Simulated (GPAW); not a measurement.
# WS (Pm-3m) in GPAW: convergence with k mesh

Aim: find how far k mesh must go before the results for WS settle, at r2SCAN. This setting moves, with any that are tied to it; all else stays.

Everything below comes from runs of GPAW 26.7.0. Logs are shortened: lines on timing, memory, paths and dates and some standing lists are left out, and cuts for length are marked. The log counts tension as positive stress, the text compression.

## 1. The structure

It takes space group Pm-3m (No. 221, cubic). Conventional cell: a = 3.445 Å, b = 3.445 Å, c = 3.445 Å, α = 90.00°, β = 90.00°, γ = 90.00°. W (site symmetry m-3m) is surrounded by 8 S at 2.98 Å. S (site symmetry m-3m) has 8 W at 2.98 Å as nearest neighbours.

The cell was built by a generator and needn't be a form met in nature.

## 2. With k mesh 2 × 2 × 2

The input, run.py:

```python
from ase.dft.bandgap import bandgap
from ase.io import read, write
from ase.units import GPa
from gpaw import GPAW, PW

atoms = read('POSCAR')

calc = GPAW(mode=PW(600),
            xc='MGGA_X_R2SCAN+MGGA_C_R2SCAN',
            kpts={'size': (2, 2, 2), 'gamma': True},
            occupations={'name': 'fermi-dirac', 'width': 0.05},
            nbands=20,
            convergence={'density': 1e-05, 'energy': 1e-05},
            maxiter=100,
            txt='gpaw.txt')
atoms.calc = calc
energy = atoms.get_potential_energy()
forces = atoms.get_forces()
stress = atoms.get_stress()
calc.write('gs.gpw')
write('result.traj', atoms)
print(f'Energy: {energy:.6f} eV')
print('Forces (eV/A):')
print(forces.round(4))
print('Stress (GPa):', (stress / GPa).round(3))
print('Fermi level:', round(calc.get_fermi_level(), 4), 'eV')
print(f'Gap: {bandgap(calc)[0]:.4f} eV, direct: {bandgap(calc, direct=True)[0]:.4f} eV')
```

The input, POSCAR:

```
WS
1.0
    3.4448484800      0.0000000000      0.0000000000
    0.0000000000      3.4448484800      0.0000000000
    0.0000000000      0.0000000000      3.4448484800
W S
1 1
Direct
    0.5000000000      0.5000000000      0.5000000000
    0.0000000000      0.0000000000      0.0000000000
```

Potentials or basis: GPAW PAW data sets (gpaw-data 1.2.1), pw.

On the command line:

```console
$ OMP_NUM_THREADS=1 python run.py
```

Run time: 5.8 s. Hardware: 1 thread of Arm Neoverse V2, shared host; peak memory 0.28 GiB.

Results:

- Free energy: -30.3145 eV
- Pressure: -35.0 GPa
- Band gap on the k mesh: none (metal or under the smearing width)

## 3. With k mesh 3 × 3 × 3

run.py, as its differences from that of step 2:

```diff
@@ -9,3 +9,3 @@
             xc='MGGA_X_R2SCAN+MGGA_C_R2SCAN',
-            kpts={'size': (2, 2, 2), 'gamma': True},
+            kpts={'size': (3, 3, 3), 'gamma': True},
             occupations={'name': 'fermi-dirac', 'width': 0.05},
```

POSCAR is that of step 2.

Potentials or basis: GPAW PAW data sets (gpaw-data 1.2.1), pw.

On the command line:

```console
$ OMP_NUM_THREADS=1 python run.py
```

It took 7 s on 1 thread of Arm Neoverse V2, shared host; peak memory 0.28 GiB.

Results:

```yaml
Free_energy: -29.7990 eV
Pressure: -37.4 GPa
Band_gap_on_the_k_mesh: none (metal or under the smearing width)
```

## 4. With k mesh 4 × 4 × 4

run.py, as its differences from that of step 3:

```diff
@@ -9,3 +9,3 @@
             xc='MGGA_X_R2SCAN+MGGA_C_R2SCAN',
-            kpts={'size': (3, 3, 3), 'gamma': True},
+            kpts={'size': (4, 4, 4), 'gamma': True},
             occupations={'name': 'fermi-dirac', 'width': 0.05},
```

POSCAR is that of step 3.

On the command line:

```console
$ OMP_NUM_THREADS=1 python run.py
```

Wall time 13 s (1 thread of Arm Neoverse V2, shared host); peak memory 0.28 GiB.

Results (log left out):

* Free energy: -30.2416 eV
* Pressure: -36.6 GPa
* Band gap on the k mesh: none (metal or under the smearing width)

## 5. With k mesh 5 × 5 × 5

run.py, as its differences from that of step 4:

```diff
@@ -9,3 +9,3 @@
             xc='MGGA_X_R2SCAN+MGGA_C_R2SCAN',
-            kpts={'size': (4, 4, 4), 'gamma': True},
+            kpts={'size': (5, 5, 5), 'gamma': True},
             occupations={'name': 'fermi-dirac', 'width': 0.05},
```

POSCAR is that of step 4.

On the command line:

```console
$ OMP_NUM_THREADS=1 python run.py
```

Wall time 11 s (1 thread of Arm Neoverse V2, shared host); peak memory 0.28 GiB.

Results (log left out):

| Quantity | Value |
| --- | --- |
| Free energy | -30.1491 eV |
| Pressure | -37.4 GPa |
| Band gap on the k mesh | none (metal or under the smearing width) |

## 6. With k mesh 6 × 6 × 6

run.py, as its differences from that of step 5:

```diff
@@ -9,3 +9,3 @@
             xc='MGGA_X_R2SCAN+MGGA_C_R2SCAN',
-            kpts={'size': (5, 5, 5), 'gamma': True},
+            kpts={'size': (6, 6, 6), 'gamma': True},
             occupations={'name': 'fermi-dirac', 'width': 0.05},
```

POSCAR is that of step 5.

Potentials or basis: GPAW PAW data sets (gpaw-data 1.2.1), pw.

On the command line:

```console
$ OMP_NUM_THREADS=1 python run.py
```

It took 21 s on 1 thread of Arm Neoverse V2, shared host; peak memory 0.29 GiB.

It converged, with:

```yaml
Free_energy: -30.1660 eV
Pressure: -38.9 GPa
Band_gap_on_the_k_mesh: none (metal or under the smearing width)
```

## 7. With k mesh 7 × 7 × 7

run.py, as its differences from that of step 6:

```diff
@@ -9,3 +9,3 @@
             xc='MGGA_X_R2SCAN+MGGA_C_R2SCAN',
-            kpts={'size': (6, 6, 6), 'gamma': True},
+            kpts={'size': (7, 7, 7), 'gamma': True},
             occupations={'name': 'fermi-dirac', 'width': 0.05},
```

POSCAR is that of step 6.

On the command line:

```console
$ OMP_NUM_THREADS=1 python run.py
```

It took 21 s on 1 thread of Arm Neoverse V2, shared host; peak memory 0.29 GiB.

Results (log left out):

```yaml
Free_energy: -30.1873 eV
Pressure: -38.1 GPa
Band_gap_on_the_k_mesh: none (metal or under the smearing width)
```

## 8. With k mesh 9 × 9 × 9

run.py, as its differences from that of step 7:

```diff
@@ -9,3 +9,3 @@
             xc='MGGA_X_R2SCAN+MGGA_C_R2SCAN',
-            kpts={'size': (7, 7, 7), 'gamma': True},
+            kpts={'size': (9, 9, 9), 'gamma': True},
             occupations={'name': 'fermi-dirac', 'width': 0.05},
```

POSCAR is that of step 7.

On the command line:

```console
$ OMP_NUM_THREADS=1 python run.py
```

Run time: 33 s. Hardware: 1 thread of Arm Neoverse V2, shared host; peak memory 0.3 GiB.

Results (log left out):

| Property | Result |
| --- | --- |
| Free energy | -30.1814 eV |
| Pressure | -38.7 GPa |
| Band gap on the k mesh | none (metal or under the smearing width) |

## 9. With k mesh 10 × 10 × 10

run.py, as its differences from that of step 8:

```diff
@@ -9,3 +9,3 @@
             xc='MGGA_X_R2SCAN+MGGA_C_R2SCAN',
-            kpts={'size': (9, 9, 9), 'gamma': True},
+            kpts={'size': (10, 10, 10), 'gamma': True},
             occupations={'name': 'fermi-dirac', 'width': 0.05},
```

POSCAR is that of step 8.

Potentials or basis: GPAW PAW data sets (gpaw-data 1.2.1), pw.

On the command line:

```console
$ OMP_NUM_THREADS=1 python run.py
```

gpaw.txt:

```text
__  _  _
 | _ |_)|_||  |
 |__||  | ||/\| - 26.7.0

Input parameters:
  mode=PW(ecut=600.0),
  convergence={'density': 1e-05, 'energy': 1e-05},
  kpts=MonkhorstPack(size=(10, 10, 10), gamma=True),
  maxiter=100,
  nbands=20,
  occupations=Occupations(name='fermi-dirac', width=0.05),
  xc=XC(name='MGGA_X_R2SCAN+MGGA_C_R2SCAN')

Diagonalizing LCAO Hamiltonian
Converting LCAO to pw mode
   .-------.
  /|       |
 * |       |
 | |  W    |
 | .-------.
 |/       /
 S-------*

Atoms  # Å, Bohr magnetons
|   | symbol |        x |        y |        z |    initial magnetic moments |
|---|--------|----------|----------|----------|-----------------------------|
| 0 |      W | 1.722424 | 1.722424 | 1.722424 | ( 0.0000,  0.0000,  0.0000) |
| 1 |      S | 0.000000 | 0.000000 | 0.000000 | ( 0.0000,  0.0000,  0.0000) |

Unit cell  # Å
| periodic |        x |        y |        z |  lengths |    angles |
|----------|----------|----------|----------|----------|-----------|
|      yes | 3.444848 | 0.000000 | 0.000000 | 3.444848 | 90.000000 |
|      yes | 0.000000 | 3.444848 | 0.000000 | 3.444848 | 90.000000 |
|      yes | 0.000000 | 0.000000 | 3.444848 | 3.444848 | 90.000000 |

Number of symmetries: 48
Symmetry operations  # r_c * U_cc + t_c -> r_c
|    | kind |            matrix            |
|----|------|------------------------------|
|  0 |  E   |  1, 0, 0,  0, 1, 0,  0, 0, 1 |
|  1 |  σ   |  1, 0, 0,  0, 1, 0,  0, 0,-1 |
|  2 |  σ   |  1, 0, 0,  0, 0, 1,  0, 1, 0 |
|  3 |  C4  |  1, 0, 0,  0, 0, 1,  0,-1, 0 |
|  4 |  C4  |  1, 0, 0,  0, 0,-1,  0, 1, 0 |
|  5 |  σ   |  1, 0, 0,  0, 0,-1,  0,-1, 0 |
|  6 |  σ   |  1, 0, 0,  0,-1, 0,  0, 0, 1 |
|  7 |  C2  |  1, 0, 0,  0,-1, 0,  0, 0,-1 |
|  8 |  σ   |  0, 1, 0,  1, 0, 0,  0, 0, 1 |
|  9 |  C2  |  0, 1, 0,  1, 0, 0,  0, 0,-1 |
| 10 |  C3  |  0, 1, 0,  0, 0, 1,  1, 0, 0 |
| 11 |  S6  |  0, 1, 0,  0, 0, 1, -1, 0, 0 |
| 12 |  S6  |  0, 1, 0,  0, 0,-1,  1, 0, 0 |
| 13 |  C3  |  0, 1, 0,  0, 0,-1, -1, 0, 0 |
| 14 |  C4  |  0, 1, 0, -1, 0, 0,  0, 0, 1 |
| 15 |  S4  |  0, 1, 0, -1, 0, 0,  0, 0,-1 |
| 16 |  C3  |  0, 0, 1,  1, 0, 0,  0, 1, 0 |
| 17 |  S6  |  0, 0, 1,  1, 0, 0,  0,-1, 0 |
| 18 |  σ   |  0, 0, 1,  0, 1, 0,  1, 0, 0 |
| 19 |  C4  |  0, 0, 1,  0, 1, 0, -1, 0, 0 |
| 20 |  C2  |  0, 0, 1,  0,-1, 0,  1, 0, 0 |
| 21 |  S4  |  0, 0, 1,  0,-1, 0, -1, 0, 0 |
| 22 |  S6  |  0, 0, 1, -1, 0, 0,  0, 1, 0 |
| 23 |  C3  |  0, 0, 1, -1, 0, 0,  0,-1, 0 |
| 24 |  S6  |  0, 0,-1,  1, 0, 0,  0, 1, 0 |
| 25 |  C3  |  0, 0,-1,  1, 0, 0,  0,-1, 0 |
| 26 |  C4  |  0, 0,-1,  0, 1, 0,  1, 0, 0 |
| 27 |  σ   |  0, 0,-1,  0, 1, 0, -1, 0, 0 |
| 28 |  S4  |  0, 0,-1,  0,-1, 0,  1, 0, 0 |
| 29 |  C2  |  0, 0,-1,  0,-1, 0, -1, 0, 0 |
| 30 |  C3  |  0, 0,-1, -1, 0, 0,  0, 1, 0 |
| 31 |  S6  |  0, 0,-1, -1, 0, 0,  0,-1, 0 |
| 32 |  C4  |  0,-1, 0,  1, 0, 0,  0, 0, 1 |
| 33 |  S4  |  0,-1, 0,  1, 0, 0,  0, 0,-1 |
| 34 |  S6  |  0,-1, 0,  0, 0, 1,  1, 0, 0 |
| 35 |  C3  |  0,-1, 0,  0, 0, 1, -1, 0, 0 |
| 36 |  C3  |  0,-1, 0,  0, 0,-1,  1, 0, 0 |
| 37 |  S6  |  0,-1, 0,  0, 0,-1, -1, 0, 0 |
| 38 |  σ   |  0,-1, 0, -1, 0, 0,  0, 0, 1 |
| 39 |  C2  |  0,-1, 0, -1, 0, 0,  0, 0,-1 |
| 40 |  σ   | -1, 0, 0,  0, 1, 0,  0, 0, 1 |
| 41 |  C2  | -1, 0, 0,  0, 1, 0,  0, 0,-1 |
| 42 |  C2  | -1, 0, 0,  0, 0, 1,  0, 1, 0 |
| 43 |  S4  | -1, 0, 0,  0, 0, 1,  0,-1, 0 |
| 44 |  S4  | -1, 0, 0,  0, 0,-1,  0, 1, 0 |
| 45 |  C2  | -1, 0, 0,  0, 0,-1,  0,-1, 0 |
| 46 |  C2  | -1, 0, 0,  0,-1, 0,  0, 0, 1 |
| 47 |  i   | -1, 0, 0,  0,-1, 0,  0, 0,-1 |

BZ-sampling:
  Number of BZ points: 1000
  Number of IBZ points: 56

  Monkhorst-Pack size: [10, 10, 10]
  Monkhorst-Pack shift: [0.05, 0.05, 0.05]

K-points  # in reciprocal-cell coordinates
|     |                                coordinates |     weight |
|-----|--------------------------------------------|------------|
|   0 | (  0.00000000,   0.00000000,   0.00000000) | 0.00100000 |
|   1 | (  0.10000000,   0.00000000,   0.00000000) | 0.00600000 |
|   2 | (  0.10000000,   0.10000000,   0.00000000) | 0.01200000 |
|   3 | (  0.10000000,   0.10000000,   0.10000000) | 0.00800000 |
|   4 | (  0.20000000,   0.00000000,   0.00000000) | 0.00600000 |
|   5 | (  0.20000000,   0.10000000,   0.00000000) | 0.02400000 |
|   6 | (  0.20000000,   0.10000000,   0.10000000) | 0.02400000 |
|   7 | (  0.20000000,   0.20000000,   0.00000000) | 0.01200000 |
|   8 | (  0.20000000,   0.20000000,   0.10000000) | 0.02400000 |
|   9 | (  0.20000000,   0.20000000,   0.20000000) | 0.00800000 |
| ... |                                            |            |
|  55 | (  0.50000000,   0.50000000,   0.50000000) | 0.00100000 |

Plane wave coefficients: 1406
Cutoff: 600.0 eV

Spin-components: 1 (collinear spins)
Bands:           20
Projectors:      11
Spin-degeneracy: 2
Datatype:        complex128

Parallelization:
  kpt:    1
  domain: 1
  band:   1

Density:
  Valence electrons: 20.0
  Components: 1
  Grid points: [20 20 20]
  Charge: 0.0  # |e|

Potential:
  Grid points: [20 20 20]

species:
  W:
    name:    Tungsten
    Z:       74.0
    valence: 14
    core:    60
    charge:  0.0  # [|e|]
    compensation charges:
      type: gauss
      rc: 0.40  # [Å]
      lmax: 2
    cutoffs:
      filter: 2.36  # [Å]
      core: 3.02  # [Å]
    projectors
    | kind |    occ | energy [eV] | rcut [Å] |
    |------|--------|-------------|----------|
    |   5s |  2.000 |     -78.830 |    1.344 |
    |   6s |  2.000 |      -5.697 |    1.344 |
    |   5p |  6.000 |     -43.233 |    1.355 |
    |   6p |  0.000 |      -1.367 |    1.355 |
    |   5d |  4.000 |      -4.494 |    1.228 |
    |    d |        |      22.717 |    1.228 |

    Using partial waves for W as LCAO basis

  S:
    name:    Sulfur
    Z:       16.0
    valence: 6
    core:    10
    charge:  0.0  # [|e|]
    compensation charges:
      type: gauss
      rc: 0.24  # [Å]
      lmax: 2
    cutoffs:
      filter: 1.77  # [Å]
      core: 1.66  # [Å]
    projectors
    | kind |    occ | energy [eV] | rcut [Å] |
    |------|--------|-------------|----------|
    |   3s |  2.000 |     -17.254 |    0.974 |
    |   3p |  4.000 |      -7.008 |    0.979 |
    |    s |        |       9.957 |    0.974 |
    |    p |        |      20.203 |    0.979 |
    |    d |        |       0.000 |    0.900 |

    Using partial waves for S as LCAO basis

Reference energy: -449629.291553  # eV

eigensolver:
  PPCG
  Converge bands: occupied
  niter=2

density mixing:
  MSR1-Mixer
  Pratt-step length: 0.05
  Maximum mixing coefficient: 0.75
  Old densities: 10
  SVD Regularization: 0.005
  Good broyden scale: 1.0
  Trust region scale: 1.0
  Backstep threshold: 4.0
  History deletion threshold: 6.0
  Fourier metric: weight=20.0, sigma=0.015

occupation numbers:
  Fermi-Dirac:
    width: 0.0500  # eV

poisson solver:
  ecut: 4800.0  # eV

xc functional:
  name: MGGA_X_R2SCAN+MGGA_C_R2SCAN with 2 nearest neighbor stencil

convergence criteria:
- Maximum integral of absolute [dens]ity change: 1e-05 electrons / valence electron
- Maximum [total energy] change in last 3 cyles: 1e-05 eV / valence electron
- Maximum integral of absolute [eigenst]ate change: 4e-08 eV^2 / valence electron
maximum number of iterations: 100

SCF iterations
|iter     | |      energy | eigst |  dens |
|---------|-|-------------|-------|-------|
|iter:   1| |  -34.684645 | -0.05 |       |
|iter:   2| |  -30.070358 | -1.63 | -1.29 |
|iter:   3| |  -30.090692 | -2.59 | -1.39 |
|iter:   4| |  -30.131318 | -2.78 | -1.55 |
|iter:   5| |  -30.154810 | -2.68 | -1.73 |
|iter:   6| |  -30.160784 | -3.16 | -2.17 |
|iter:   7| |  -30.160579 | -4.98 | -2.59 |
|iter:   8| |  -30.160351 | -4.96 | -2.74 |
|iter:   9| |  -30.160342 | -5.92 | -3.07 |
|iter:  10| |  -30.160337c| -5.73 | -3.28 |
|iter:  11| |  -30.160337c| -7.72c| -4.62 |
|iter:  12| |  -30.160338c| -7.47c| -4.95 |
|iter:  13| |  -30.160338c| -8.36c| -5.57c|

Converged in 13 steps
Energy contributions relative to reference atoms: (reference = -449629.291553)

Energy contributions:
  Kinetic:         -31.340709
  Coulomb:          26.107241
  Zero:             -0.088907
  External:          0.000000
  Xc:              -24.823908
  Entropy:          -0.028110
  Spinorbit:         0.000000
  ----------------------------
  Free energy:     -30.174392
  Extrapolated:    -30.160338

dipole moment: (-11.051102, -11.051102, -11.051102)  # |e|*Ang

Fermi level: 8.567
Eigenvalues  # (at kpt = [0.000, 0.000, 0.000])
| band index |      eig [eV] | occ [0-2] |
|------------|---------------|-----------|
|          0 |       -68.165 |     2.000 |
|        ... |               |           |
|          3 |       -31.833 |     2.000 |
|          4 |        -6.699 |     2.000 |
|          5 |         5.878 |     2.000 |
|          6 |         5.878 |     2.000 |
|          7 |         5.966 |     2.000 |
|          8 |         5.966 |     2.000 |
[... 9 lines left out ...]
|         18 |        22.649 |     0.000 |
|         19 |        23.095 |     0.000 |

No gap
No difference between direct/indirect transitions

Forces  # eV/Ang
|        x |        y |        z |
|----------|----------|----------|
| -0.00000 | -0.00000 | -0.00000 |  # W    0
|  0.00000 |  0.00000 | -0.00000 |  # S    1

Stress tensor  # eV/Ang^3
|         x |         y |        z |
|-----------|-----------|----------|
|  0.239101 | -0.000000 | 0.000000 |
| -0.000000 |  0.239101 | 0.000000 |
|  0.000000 |  0.000000 | 0.239101 |

# Writing to gs.gpw (mode='')
```

Wall time 51 s (1 thread of Arm Neoverse V2, shared host); peak memory 0.32 GiB.

What came out:

* Free energy: -30.1744 eV
* Pressure: -38.3 GPa
* Band gap on the k mesh: none (metal or under the smearing width)

## 10. Result

```
      k mesh  energy less the tightest run, at zero smearing (meV/atom)  pressure (GPa)  SCF cycles  CPU time (s)  peak memory (GiB)
   2 × 2 × 2                                                     -70.11          -34.99          11           5.8               0.28
   3 × 3 × 3                                                     191.50          -37.37          14             7               0.28
   4 × 4 × 4                                                     -31.29          -36.61          14            13               0.28
   5 × 5 × 5                                                      14.65          -37.41          12            11               0.28
   6 × 6 × 6                                                       2.90          -38.91          13            21               0.29
   7 × 7 × 7                                                      -5.78          -38.05          13            21               0.29
   9 × 9 × 9                                                      -5.76          -38.67          13            33                0.3
10 × 10 × 10                                                       0.00          -38.31          13            51               0.32
```

Not settled before the last step: the energy (to 1 meV/atom), the pressure (to 0.1 GPa). Meshes of other sizes hit other points, so gaps and Fermi surfaces needn't settle smoothly. The tightest run that finished is the yardstick and may itself not be fully converged.

Caveats: the pressure on the cell as given is tens of GPa; the PAW data sets were made with another functional, which shifts forces and pressure a little.
